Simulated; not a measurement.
# C2H2OSe: the cost of one run

Program: an electronic-structure code, Gaussian basis. Level of theory: the settings change from run to run. These are calculated values, not measurements.

### 1 The relaxed structure

The geometry comes from an earlier relaxation with PBE0-D4 in a triple-zeta def2 set; it is a stationary point.

SMILES `OC1=C[Se]1`, 6 atoms, charge 0, spin multiplicity 1.

Atoms are counted from 1 here; the program's logs count them from 0.

Bond lengths: O1–C2 1.315 Å, O1–H5 0.963 Å, C2–C3 1.275 Å, C2–Se4 1.942 Å, C3–Se4 2.023 Å, C3–H6 1.072 Å. Angles: C2–O1–H5 109.4°, O1–C2–C3 146.6°, O1–C2–Se4 138.7°, C3–C2–Se4 74.7°, C2–C3–Se4 67.9°, C2–C3–H6 155.2°, Se4–C3–H6 136.9°, C2–Se4–C3 37.5°.

Coordinates:

```
O     0.07025    1.31468   -0.74026
C    -0.00146    0.16326   -0.11003
C     0.60748   -0.69879    0.60601
Se   -1.30047   -1.24415    0.21389
H    -0.77617    1.50311   -1.15942
H     1.44247   -1.10211    1.14370
```

### 2 CAM-B3LYP/def2-mTZVP

Set apart from the defaults: charge +1, multiplicity 2, the search for lower states set to full.

Input file in.yaml:

```yaml
crystal:
  periodic: [false, false, false]
  atoms:
    - {symbol: O, position_ang: [0.070245, 1.314677, -0.740256]}
    - {symbol: C, position_ang: [-0.001456, 0.163263, -0.110026]}
    - {symbol: C, position_ang: [0.607478, -0.698788, 0.606007]}
    - {symbol: Se, position_ang: [-1.300474, -1.244151, 0.213891]}
    - {symbol: H, position_ang: [-0.776167, 1.503111, -1.159418]}
    - {symbol: H, position_ang: [1.442474, -1.102112, 1.143703]}
basis:
  gaussian: {orbitals: def2-mTZVP}
total_charge: 1
magnetization: {spin_polarized: true, initial_magnetization: 1}
hamiltonian: {xc: {name: CAM-B3LYP}}
scf: {lower_state_search: full}
output: {forces: true}
```

Run with:

```sh
$ dft run in.yaml --threads 2 --pin off --events-out ev --progress --plain --max-ram 4352MiB
```

What time and memory should one allow on 2 threads of Arm Neoverse V2, shared host?

About 9 s, with a peak of 0.45 GiB.
